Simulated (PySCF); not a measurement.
# One shape, several levels: SbH2Cl (SMILES [Cl][SbH2])

Aim: a comparison of 4 runs (M06-2X/STO-6G, UPBE0/STO-6G, r2SCAN/STO-6G, UMP2/STO-6G) of SbH2Cl. The job is set up through a Python script.

Program for the calculation: PySCF 2.14.0.

## Step 1: The structure to begin with

SbH2Cl: 4 atoms, total charge 0, spin state singlet. As SMILES, `[Cl][SbH2]`. The Sb2–H3 distance was set to 2.569 Å, away from the relaxed value. At this shape a bond of the SMILES string is far longer than usual.

Bond lengths: Cl1–Sb2 2.356 Å, Sb2–H4 1.713 Å. Angles: Cl1–Sb2–H4 94.4°.

## Step 2: The energy at M06-2X/STO-6G (run 1)

Input file input.py:

```python
from pyscf import gto, dft

mol = gto.Mole()
mol.atom = '''
Cl    -3.256565     1.403881    -2.560112
Sb     1.064483     0.338076    -2.458256
H      0.717529    -2.236869     1.641983
H      1.926576     2.955913    -0.762227
'''
mol.basis = 'sto-6g'
mol.spin = 0
mol.max_memory = 1860
mol.verbose = 3
mol.charge = 0
mol.unit = 'bohr'
mol.build()

mf = dft.RKS(mol)
mf.xc = 'm06-2x'
mf.conv_tol = 1e-10
mf.grids.level = 5
mf.kernel()
if not mf.converged:
    mf = mf.newton().run(mf.mo_coeff, mf.mo_occ)

etot = mf.e_tot
print('E = %.10f Eh' % etot)
```

Launch:

```console
OMP_NUM_THREADS=1 python input.py
```

What it wrote:

```text
converged SCF energy = -6745.81010510402
E = -6745.8101051040 Eh
```

It took 9.9 s on 1 thread of Arm Neoverse V1, shared host; peak memory 0.28 GiB.

## Step 3: A single-point energy at UPBE0/STO-6G (run 2)

Input file job.py:

```python
from pyscf import gto, dft

molecule = gto.Mole()
molecule.atom = '''
Cl    -3.256565     1.403881    -2.560112
Sb     1.064483     0.338076    -2.458256
H      0.717529    -2.236869     1.641983
H      1.926576     2.955913    -0.762227
'''
molecule.charge = 0
molecule.verbose = 4
molecule.basis = 'sto-6g'
molecule.unit = 'bohr'
molecule.max_memory = 1860
molecule.build()

myscf = dft.UKS(molecule)
myscf.xc = 'pbe0'
myscf.conv_tol = 1e-10
myscf.grids.level = 5
myscf.kernel()
if not myscf.converged:
    myscf = myscf.newton().run(myscf.mo_coeff, myscf.mo_occ)
for _ in range(3):
    mo, _, stable, _ = myscf.stability(return_status=True)
    if stable:
        break
    myscf.kernel(myscf.make_rdm1(mo, myscf.mo_occ))

e_final = myscf.e_tot
print('Final energy', e_final)
```

Launch:

```console
OMP_NUM_THREADS=1 python job.py
```

What it wrote:

```text
PySCF version 2.14.0

[INPUT] num. atoms = 4
[INPUT] num. electrons = 70
[INPUT] charge = 0
[INPUT] spin (= nelec alpha-beta = 2S) = 0
[INPUT] symmetry False subgroup None
[INPUT] Mole.unit = bohr
[INPUT] Symbol           X                Y                Z      unit          X                Y                Z       unit  Magmom
[INPUT]  1 Cl    -1.723299983880   0.742901832044  -1.354752927803 AA   -3.256565000000   1.403881000000  -2.560112000000 Bohr   0.0
[INPUT]  2 Sb     0.563300145012   0.178902114759  -1.300853053807 AA    1.064483000000   0.338076000000  -2.458256000000 Bohr   0.0
[INPUT]  3 H      0.379699994974  -1.183700098613   0.868899984318 AA    0.717529000000  -2.236869000000   1.641983000000 Bohr   0.0
[INPUT]  4 H      1.019500114305   1.564201797062  -0.403353157948 AA    1.926576000000   2.955913000000  -0.762227000000 Bohr   0.0

nuclear repulsion = 226.662440590841
number of shells = 18
number of NR pGTOs = 228
number of NR cGTOs = 38
basis = sto-6g
ecp = {}

[... 86 lines left out ...]
converged SCF energy = -6745.18777227159  <S^2> = 4.0429882e-12  2S+1 = 1
[... 2 lines left out ...]
Final energy -6745.187772271586
```

Wall time 22 s (1 thread of Arm Neoverse V1, shared host); peak memory 0.38 GiB.

## Step 4: The energy at r2SCAN/STO-6G (run 3)

Input file geometry.xyz:

```xyz
4

Cl    -1.723300     0.742902    -1.354753
Sb     0.563300     0.178902    -1.300853
H      0.379700    -1.183700     0.868900
H      1.019500     1.564202    -0.403353
```

Input file run.py:

```python
from pyscf import gto, dft

system = gto.M(
    atom='geometry.xyz',
    basis='sto-6g',
    charge=0,
    spin=0,
    verbose=3,
    max_memory=1860,
)

mf = dft.RKS(system, xc='r2scan')
mf.conv_tol = 1e-10
mf.grids.level = 5
mf.kernel()
if not mf.converged:
    mf = mf.newton().run(mf.mo_coeff, mf.mo_occ)

etot = mf.e_tot
print('E(%s) = %.9f' % ('R2SCAN', etot))
```

Launch:

```console
OMP_NUM_THREADS=1 python run.py
```

What it wrote:

```text
converged SCF energy = -6745.81090589589
E(R2SCAN) = -6745.810905896
```

Wall time 12 s (1 thread of Arm Neoverse V1, shared host); peak memory 0.28 GiB.

## Step 5: The energy at UMP2/STO-6G (run 4)

Input file calc.py:

```python
from pyscf import gto, scf, mp

system = gto.M(
    atom=[
    ('Cl', (-1.723300, 0.742902, -1.354753)),
    ('Sb', (0.563300, 0.178902, -1.300853)),
    ('H', (0.379700, -1.183700, 0.868900)),
    ('H', (1.019500, 1.564202, -0.403353)),
],
    max_memory=1860,
    basis='sto-6g',
    spin=0,
    charge=0,
    verbose=3,
)

myscf = scf.UHF(system)
myscf.conv_tol = 1e-10
myscf.kernel()
if not myscf.converged:
    myscf = myscf.newton().run(myscf.mo_coeff, myscf.mo_occ)
for _ in range(3):
    mo, _, stable, _ = myscf.stability(return_status=True)
    if stable:
        break
    myscf.kernel(myscf.make_rdm1(mo, myscf.mo_occ))

pt = mp.MP2(myscf, frozen=23).run()
e_tot = pt.e_tot
print('Final energy', e_tot)
```

Launch:

```console
OMP_NUM_THREADS=1 python calc.py
```

What it wrote:

```text
converged SCF energy = -6742.71711596806  <S^2> = 5.1336713e-11  2S+1 = 1
<class 'pyscf.scf.uhf.UHF'> wavefunction has an internal instability
converged SCF energy = -6742.76259811275  <S^2> = 0.78151985  2S+1 = 2.0312753
<class 'pyscf.scf.uhf.UHF'> wavefunction is stable in the internal stability analysis
E(UMP2) = -6742.78933422546  E_corr = -0.0267361127110236
E(SCS-UMP2) = -6742.79379182582  E_corr = -0.0311937130694548
Final energy -6742.789334225457
```

Run time: 3.3 s. Hardware: 1 thread of Arm Neoverse V1, shared host; peak memory 0.12 GiB.

## Step 6: Overview of the runs

| run | level | follow instability | integration grid | energy (Eh) | dipole moment (D) of the reference | HOMO energy (eV) | LUMO energy (eV) | wall time |
| --- | --- | --- | --- | --- | --- | --- | --- | --- |
| 1 | M06-2X/STO-6G | – | 5 | -6745.810105 | 2.44 | -5.86 | 0.50 | 9.9 s |
| 2 | UPBE0/STO-6G | yes | 5 | -6745.187772 | 2.33 | -4.96 | -0.26 | 22 s |
| 3 | r2SCAN/STO-6G | – | 5 | -6745.810906 | 2.18 | -4.19 | -0.96 | 12 s |
| 4 | UMP2/STO-6G | yes | – | -6742.789334 | 2.79 | -7.28 | 3.52 | 3.3 s |

## Step 7: What came out

| quantity | value |
| --- | --- |
| run 4: total energy | -6742.78933 Eh |
| run 4: dipole moment (Hartree–Fock density) | 2.79 D |
| run 4: HOMO energy (Hartree–Fock orbitals) | -7.28 eV |
| run 4: LUMO energy (Hartree–Fock orbitals) | 3.52 eV |
| run 4: HOMO–LUMO gap (Hartree–Fock orbitals) | 10.80 eV |
| run 4: correlation energy (23 core orbitals frozen) | -26.7 mEh |
| run 4: ⟨S²⟩ of the reference determinant | 0.782 |

In words: Over runs 1, 2, 3 the dipole moment (its size) runs from 2.18 D (r2SCAN/STO-6G) to 2.44 D (M06-2X/STO-6G). Over runs 1, 2, 3 the HOMO–LUMO gap runs from 3.22 eV (r2SCAN/STO-6G) to 6.36 eV (M06-2X/STO-6G). Totals of different functionals can't be ranked against each other. In runs 1, 2, 3, 4 the basis is minimal, so the values are rough. In runs 1, 2, 3, 4 relativity is left out where basis or elements ask for it. Spin contamination of the reference: run 4 ⟨S²⟩ = 0.78. Where it is this large, the reference is a mixture of spin states, and values that rest on it are in doubt. All runs together took 47 s, the longest 22 s.
